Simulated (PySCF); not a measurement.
# One shape, several levels: C3H4BFO2 (SMILES COB1OC=C1F)

Aim: a comparison of 6 runs (HF/STO-3G, HF/def2-SVP, HF/aug-cc-pVDZ, B3LYP/6-31G*, PBE0/def2-SVP) of C3H4BFO2. The job is set up through a Python script.

The results are computed with PySCF 2.14.0.

## 1. The system as given

The species is C3H4BFO2 (11 atoms), meant as a singlet with charge 0. SMILES: `COB1OC=C1F`. The coordinates come from a PBE0-D4/def2-TZVP relaxation. This is one conformer, not always the lowest.

Bond lengths: C1–O2 1.423 Å, O2–B3 1.324 Å, B3–O4 1.420 Å, O4–C5 1.432 Å, B3–C6 1.568 Å, C5–C6 1.329 Å, C6–F7 1.321 Å, C1–H8 1.090 Å, C1–H9 1.090 Å, C1–H10 1.091 Å, C5–H11 1.082 Å. Some angles: C1–O2–B3 121.1°, O2–B3–O4 128.9°, O2–B3–C6 140.8°, O4–B3–C6 90.3°, B3–O4–C5 85.7°, O4–C5–C6 100.3°, B3–C6–C5 83.6°, B3–C6–F7 143.8°, C5–C6–F7 132.6°, O2–C1–H8 108.4°.

## 2. Energy and gradient at HF/STO-3G (run 1)

geometry.xyz

```xyz
11

C     -0.070100    -1.752700    -1.138400
O     -0.230000    -0.339200    -1.167400
B     -0.055900     0.390700    -0.077100
O      0.294300    -0.032700     1.232400
C      0.226500     1.354600     1.582500
C     -0.103800     1.881000     0.408100
F     -0.328000     3.122400     0.017100
H     -1.009300    -2.210900    -1.449800
H      0.712800    -2.024400    -1.847100
H      0.198100    -2.103500    -0.140600
H      0.431000     1.657900     2.600700
```

job.py

```python
import pyscf.grad
from pyscf import gto, scf

mol = gto.Mole()
mol.atom = 'geometry.xyz'
mol.charge = 0
mol.spin = 0
mol.basis = 'sto-3g'
mol.max_memory = 1860
mol.verbose = 4
mol.build()

calc0 = scf.RHF(mol)
calc0.conv_tol = 1e-10
calc0.kernel()
if not calc0.converged:
    calc0 = calc0.newton().run(calc0.mo_coeff, calc0.mo_occ)

e_final = calc0.e_tot
print(f'total energy: {e_final:.8f} hartree')
grad = calc0.Gradients().kernel()
dip = calc0.dip_moment()
pop, q = calc0.mulliken_pop()
```

On the command line:

```sh
$ OMP_NUM_THREADS=1 python job.py
```

What it wrote:

```text
PySCF version 2.14.0

[... 69 lines left out ...]
converged SCF energy = -384.662329570598
total energy: -384.66232957 hartree
[... 11 lines left out ...]
Dipole moment(X, Y, Z, Debye):  0.11519, -1.52147, -0.21248
[... 51 lines left out ...]
charge of   10H =      0.07642
```

Run time: 2.7 s. Hardware: 1 thread of Arm Neoverse V1, shared host; peak memory 0.12 GiB.

## 3. Energy and gradient at HF/def2-SVP (run 2)

input.py

```python
from pyscf import gto

molecule = gto.M(
    atom=[
    ('C', (-0.070100, -1.752700, -1.138400)),
    ('O', (-0.230000, -0.339200, -1.167400)),
    ('B', (-0.055900, 0.390700, -0.077100)),
    ('O', (0.294300, -0.032700, 1.232400)),
    ('C', (0.226500, 1.354600, 1.582500)),
    ('C', (-0.103800, 1.881000, 0.408100)),
    ('F', (-0.328000, 3.122400, 0.017100)),
    ('H', (-1.009300, -2.210900, -1.449800)),
    ('H', (0.712800, -2.024400, -1.847100)),
    ('H', (0.198100, -2.103500, -0.140600)),
    ('H', (0.431000, 1.657900, 2.600700)),
],
    verbose=4,
    spin=0,
    max_memory=1860,
    basis='def2-svp',
    charge=0,
)

mf = molecule.RHF()
mf.conv_tol = 1e-10
mf.kernel()
if not mf.converged:
    mf = mf.newton().run(mf.mo_coeff, mf.mo_occ)

e_final = mf.e_tot
print('E = %.10f Eh' % e_final)
grad = mf.nuc_grad_method().kernel()
mf.analyze()
```

On the command line:

```sh
$ OMP_NUM_THREADS=1 python input.py
```

What it wrote:

```text
PySCF version 2.14.0

[... 100 lines left out ...]
MO #8   energy= -1.60783646938766  occ= 2
[... 21 lines left out ...]
MO #30  energy= 0.221630427892466  occ= 0
[... 21 lines left out ...]
MO #52  energy= 0.853642539159976  occ= 0
[... 21 lines left out ...]
MO #74  energy= 1.6738770417032    occ= 0
[... 21 lines left out ...]
MO #96  energy= 2.67468876008026   occ= 0
[... 21 lines left out ...]
MO #118 energy= 4.39724991520276   occ= 0
[... 132 lines left out ...]
Dipole moment(X, Y, Z, Debye):  0.30675, -1.92473,  0.42268
```

Wall time 14 s (1 thread of Arm Neoverse V1, shared host); peak memory 0.3 GiB.

Runs 3 to 5 aren't shown in full; the table further down has their settings and results.

## 4. Energy and forces at PBE0/def2-SVP (run 6)

run.py

```python
# COB1OC=C1F
import pyscf.grad
from pyscf import gto, dft

mol = gto.M(
    atom='''
C       -0.070100      -1.752700      -1.138400
O       -0.230000      -0.339200      -1.167400
B       -0.055900       0.390700      -0.077100
O        0.294300      -0.032700       1.232400
C        0.226500       1.354600       1.582500
C       -0.103800       1.881000       0.408100
F       -0.328000       3.122400       0.017100
H       -1.009300      -2.210900      -1.449800
H        0.712800      -2.024400      -1.847100
H        0.198100      -2.103500      -0.140600
H        0.431000       1.657900       2.600700
''',
    max_memory=1860,
    verbose=3,
    basis='def2-svp',
)

myscf = dft.RKS(mol)
myscf.xc = 'pbe0'
myscf.grids.level = 5
myscf.conv_tol = 1e-10
myscf.kernel()
if not myscf.converged:
    myscf = myscf.newton().run(myscf.mo_coeff, myscf.mo_occ)

e_tot = myscf.e_tot
print('Final energy', e_tot)
grad = myscf.Gradients().kernel()
dip = myscf.dip_moment()
pop, q = myscf.mulliken_pop()
```

On the command line:

```sh
$ OMP_NUM_THREADS=1 python run.py
```

What it wrote:

```text
converged SCF energy = -391.147681750558
Final energy -391.14768175055843
[... 8 lines left out ...]
Dipole moment(X, Y, Z, Debye):  0.22787, -1.85744,  0.11329
[... 130 lines left out ...]
charge of   10H =      0.04881
```

Run time: 67 s. Hardware: 1 thread of Arm Neoverse V1, shared host; peak memory 1.2 GiB.

## 5. All runs side by side

```csv
run,level,integration grid,Cartesian functions,energy (Eh),dipole moment (D),HOMO energy (eV),LUMO energy (eV),wall time
1,HF/STO-3G,–,no,-384.662330,1.54,-6.75,6.90,2.7 s
2,HF/def2-SVP,–,no,-389.479951,1.99,-9.70,3.16,14 s
3,HF/aug-cc-pVDZ,–,no,-389.830579,1.87,-9.70,0.93,81 s
4,B3LYP/6-31G* (spherical functions),5,no,-391.856237,1.72,-5.98,-0.59,64 s
5,B3LYP/6-31G* (Cartesian functions),5,yes,-391.861499,1.72,-5.99,-0.60,70 s
6,PBE0/def2-SVP,5,no,-391.147682,1.87,-6.54,-0.70,67 s
```

## 6. Results

| quantity | value |
| --- | --- |
| run 6: total energy | -391.14768 Eh |
| run 6: dipole moment | 1.87 D |
| run 6: HOMO energy | -6.54 eV |
| run 6: LUMO energy | -0.70 eV |
| run 6: HOMO–LUMO gap | 5.84 eV |
| run 6: largest force on an atom | 0.737 eV/Å |

**Reading.** The dipole moment (its size) runs from 1.54 D (HF/STO-3G) to 1.99 D (HF/def2-SVP). The HOMO–LUMO gap runs from 5.39 eV (B3LYP/6-31G*) to 13.65 eV (HF/STO-3G). The two ends differ in method and basis. Totals of different functionals can't be ranked against each other. In run 1 the basis is minimal, so the values are rough. All runs together took 5 min, the longest 81 s.
